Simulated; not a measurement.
# ClF3Zr: molecular dynamics, part 2 of 2

Aim: follow the molecule's vibrations and see whether its bonds hold. The start is relaxed first. Runs: 100 steps of 2 fs at constant energy, with velocities drawn for 100 K; 100 steps of 2 fs under a Nosé-Hoover thermostat at 3000 K; 40 steps of 12 fs at constant energy, with velocities drawn for 50 K.

RKS B3LYP-D4/def2-SVP. The steps go on from the part before.

## 11. Run 3

40 steps of 12 fs at constant energy, with velocities drawn for 50 K, starting from the last frame of an earlier run, with new velocities.

input.yaml reads:

```yaml
crystal:
  periodic: [false, false, false]
  atoms:
    - { symbol: Zr, position_ang: [-0.018083, 0.002396, -0.061134] }
    - { symbol: F, position_ang: [0.236891, 0.003319, 1.80697] }
    - { symbol: Cl, position_ang: [2.321674, 0.034694, -0.632891] }
    - { symbol: F, position_ang: [-1.017545, 1.470663, -0.613373] }
    - { symbol: F, position_ang: [-0.923462, -1.550221, -0.611584] }
basis:
  gaussian: { orbitals: def2-SVP }
hamiltonian:
  xc: b3lyp
  dispersion: d4
md:
  timestep: 12.0
  n_steps: 40
  ensemble: nve
  temperature: 50.0
  initial_velocities: maxwell_boltzmann
  seed: 888545
```

Started as:

```
> dft run input.yaml --threads 1 --pin off --max-ram 2048MiB --backend cpu --events-out ev --progress --plain --runs-dir out
```

Standard output (excerpt; [...] marks lines left out):

```text
Warning: RAYON_NUM_THREADS=1 ignored (pool sized by the plan → 1); use --threads N
[...]
Functional definition: B3LYP
[...]
939 factors; integrals over basis functions are off by at most 3.1e-4 eV
[...]
mean field -21953.22422661 eV, -806.7661098982 hartree, gradient 2.1e-5 eV, S^2 0.000000; 0 other end points of the search recorded, 0 dependent functions left out
[...]
reference -21953.22452625 eV, -806.7661209095 hartree; 28, 28 occupied and 63, 63 virtual orbitals, 939 factors
md step     0: t =     0.00 fs  T =    50.0 K  F+E_penalty+E_count = -21953.40451977 eV  E_kin = 0.019389 eV  conserved = -21953.38513077 eV  (28 SCF iters)
[...]
md step    10: t =   120.00 fs  T =    73.8 K  F+E_penalty+E_count = -21953.42633588 eV  E_kin = 0.028620 eV  conserved = -21953.39771601 eV  (31 SCF iters, 9 dispersion substeps)
[...]
md step    39: t =   468.00 fs  T =   235.7 K  F+E_penalty+E_count = -21953.47119198 eV  E_kin = 0.091386 eV  conserved = -21953.37980629 eV  (30 SCF iters, 9 dispersion substeps)
[...]
md step    40: t =   480.00 fs  T =   202.0 K  F+E_penalty+E_count = -21953.46726349 eV  E_kin = 0.078315 eV  conserved = -21953.38894887 eV  (30 SCF iters, 9 dispersion substeps)
Total energy: -21953.46756619 eV, -806.7750524628 hartree
Atom 0 at    -0.003390    -0.002575    -0.061204 Å, force     0.730001     0.444179     1.250658 eV/Å
Atom 1 at     0.112597     0.011572     1.870414 Å, force    -0.236100    -0.077346    -1.100165 eV/Å
Atom 2 at     2.315838     0.015991    -0.680982 Å, force    -0.698466     0.035720    -0.039765 eV/Å
Atom 3 at    -1.005448     1.550830    -0.551404 Å, force     0.258262    -0.345463    -0.040599 eV/Å
Atom 4 at    -0.870923    -1.579871    -0.646927 Å, force    -0.053696    -0.057090    -0.070129 eV/Å
Dipole moment:    -0.108362    -0.017038    -0.145475 e Å
```

Run time: 3.6 min. Hardware: 1 thread of Arm Neoverse V1, shared host; peak memory 0.19 GiB.

## 12. What the atoms did

The trajectory, every 2 steps (energies from step 0):

| time (fs) | T (K) | potential energy change (meV/atom) | total energy change (meV/atom) |
| --- | --- | --- | --- |
| 0.0 | 50 | 0.0 | 0.00 |
| 24.0 | 158 | -9.5 | -1.12 |
| 48.0 | 248 | -15.5 | -0.08 |
| 72.0 | 280 | -19.7 | -1.86 |
| 96.0 | 199 | -14.9 | -3.33 |
| 120.0 | 74 | -4.4 | -2.52 |
| 144.0 | 112 | -7.2 | -2.45 |
| 168.0 | 185 | -11.6 | -1.07 |
| 192.0 | 288 | -18.4 | 0.04 |
| 216.0 | 250 | -14.2 | 1.28 |
| 240.0 | 87 | -3.6 | -0.77 |
| 264.0 | 96 | -8.7 | -5.10 |
| 288.0 | 198 | -16.1 | -4.59 |
| 312.0 | 276 | -17.6 | -0.06 |
| 336.0 | 257 | -14.8 | 1.23 |
| 360.0 | 104 | -4.3 | -0.07 |
| 384.0 | 64 | -0.7 | 0.37 |
| 408.0 | 129 | -6.3 | -0.20 |
| 432.0 | 246 | -19.6 | -4.33 |
| 456.0 | 320 | -26.1 | -5.20 |
| 480.0 | 202 | -12.5 | -0.76 |

time (fs), T (K) and a bar:
```
      0.0         50 
     24.0        158 ############
     36.0        218 ###################
     60.0        306 ############################
     84.0        202 #################
    108.0        120 ########
    120.0         74 ###
    144.0        112 #######
    168.0        185 ###############
    192.0        288 ##########################
    204.0        294 ###########################
    228.0        189 ###############
    252.0         53 
    276.0         77 ###
    288.0        198 ################
    312.0        276 #########################
    336.0        257 #######################
    360.0        104 ######
    372.0        119 ########
    396.0         75 ###
    420.0        187 ###############
    444.0        251 ######################
    456.0        320 ##############################
    480.0        202 #################
```

## 13. Snapshots as a file

Extended XYZ, with forces in eV/Å:

```xyz
5
time_fs=60.0 T=306 dE=-0.1097
Zr    0.024   -0.027   -0.019   -0.937    0.493   -0.068
F    -0.010    0.039    1.885    0.028   -0.093   -0.304
Cl    2.241    0.069   -0.760    0.173   -0.060   -0.065
F    -0.876    1.575   -0.628    0.417   -0.881    0.248
F    -0.870   -1.614   -0.638    0.318    0.539    0.189
5
time_fs=120.0 T=74 dE=-0.0218
Zr    0.063   -0.004    0.041   -0.444   -0.277    0.894
F    -0.290   -0.032    1.933    0.376    0.059   -0.367
Cl    2.179    0.054   -0.904    0.812   -0.013   -0.032
F    -0.779    1.497   -0.685   -0.471    0.660   -0.273
F    -0.759   -1.545   -0.647   -0.273   -0.430   -0.222
5
time_fs=180.0 T=287 dE=-0.1040
Zr    0.034    0.011    0.027   -0.154    0.156   -1.610
F    -0.110   -0.038    1.889    0.027    0.018    0.945
Cl    2.249    0.012   -0.830   -0.188    0.055    0.233
F    -0.921    1.516   -0.683    0.277   -0.374    0.284
F    -0.786   -1.553   -0.678    0.038    0.146    0.148
5
time_fs=240.0 T=87 dE=-0.0180
Zr   -0.017   -0.003   -0.069    0.880    0.158    1.289
F     0.215    0.026    1.856   -0.477   -0.081   -1.147
Cl    2.313    0.018   -0.637   -0.701    0.029   -0.168
F    -1.014    1.545   -0.576    0.215   -0.277   -0.017
F    -0.896   -1.589   -0.651    0.083    0.171    0.043
5
time_fs=300.0 T=248 dE=-0.0722
Zr    0.015   -0.014   -0.039    0.370   -0.044   -1.548
F     0.064   -0.004    1.797   -0.053   -0.013    1.884
Cl    2.292    0.057   -0.697   -0.148   -0.035   -0.098
F    -0.941    1.519   -0.593   -0.137    0.292   -0.140
F    -0.929   -1.556   -0.608   -0.033   -0.200   -0.098
5
time_fs=360.0 T=104 dE=-0.0214
Zr    0.065   -0.007    0.031   -1.523    0.185    1.026
F    -0.241   -0.066    1.967    0.464    0.112   -1.282
Cl    2.193    0.064   -0.871    0.754   -0.042   -0.058
F    -0.808    1.519   -0.720    0.176   -0.374    0.282
F    -0.815   -1.539   -0.664    0.129    0.119    0.032
5
time_fs=420.0 T=187 dE=-0.0545
Zr    0.030    0.000    0.044    0.322   -0.396   -1.723
F    -0.174   -0.013    1.888   -0.029   -0.024    1.531
Cl    2.199    0.028   -0.863    0.235    0.043    0.193
F    -0.811    1.529   -0.660   -0.341    0.395   -0.108
F    -0.722   -1.567   -0.720   -0.188   -0.018    0.107
5
time_fs=480.0 T=202 dE=-0.0627
Zr   -0.003   -0.003   -0.061    0.730    0.444    1.251
F     0.113    0.012    1.870   -0.236   -0.077   -1.100
Cl    2.316    0.016   -0.681   -0.699    0.036   -0.040
F    -1.005    1.551   -0.551    0.258   -0.345   -0.041
F    -0.871   -1.580   -0.647   -0.054   -0.057   -0.070
```

Reading of run 3. The temperature starts at 50 K and averages 178 K in the second half, where it ranges from 53 to 320 K; the start was no minimum (force components up to 1.9 eV/Å), and the potential energy that it sheds (11 meV/atom) turns into motion, which in so few atoms is no thermal temperature. The total energy strays from its start by at most 5.20 meV/atom, 37 % of the mean kinetic energy, which is poor: the step of 12 fs is too long for the fastest motion. The bonding pattern survives the run.

## 14. Outcome

What follows sums up all 2 parts.

| quantity | value |
| --- | --- |
| relaxation of the start | 3 moves, 0.476 eV lower |
| run 1: length | 100 steps of 2 fs |
| run 1: temperature, first and last step | 100 and 76 K |
| run 1: temperature, second half | mean 49 K, from 15 to 91 K |
| run 1: potential energy, second half | +4 meV/atom from this run's first step |
| run 1: largest change of the total energy | 0.06 meV/atom |
| run 1: bonds formed or broken | 0 |
| run 2: length | 100 steps of 2 fs |
| run 2: temperature, first and last step | 3000 and 2983 K |
| run 2: temperature, second half | mean 1612 K, from 406 to 3014 K |
| run 2: potential energy, second half | +124 meV/atom from this run's first step |
| run 2: largest change of the conserved energy | 2.56 meV/atom |
| run 2: bonds formed or broken | 0 |
| run 3: length | 40 steps of 12 fs |
| run 3: temperature, first and last step | 50 and 202 K |
| run 3: temperature, second half | mean 178 K, from 53 to 320 K |
| run 3: potential energy, second half | -11 meV/atom from this run's first step |
| run 3: largest change of the total energy | 5.20 meV/atom |
| run 3: bonds formed or broken | 0 |

What this shows: Mean temperatures of the second halves: 49 K, 1612 K, 178 K. No bond formed or broke in any run. 480 fs on 5 atoms is far too short and small for converged averages.
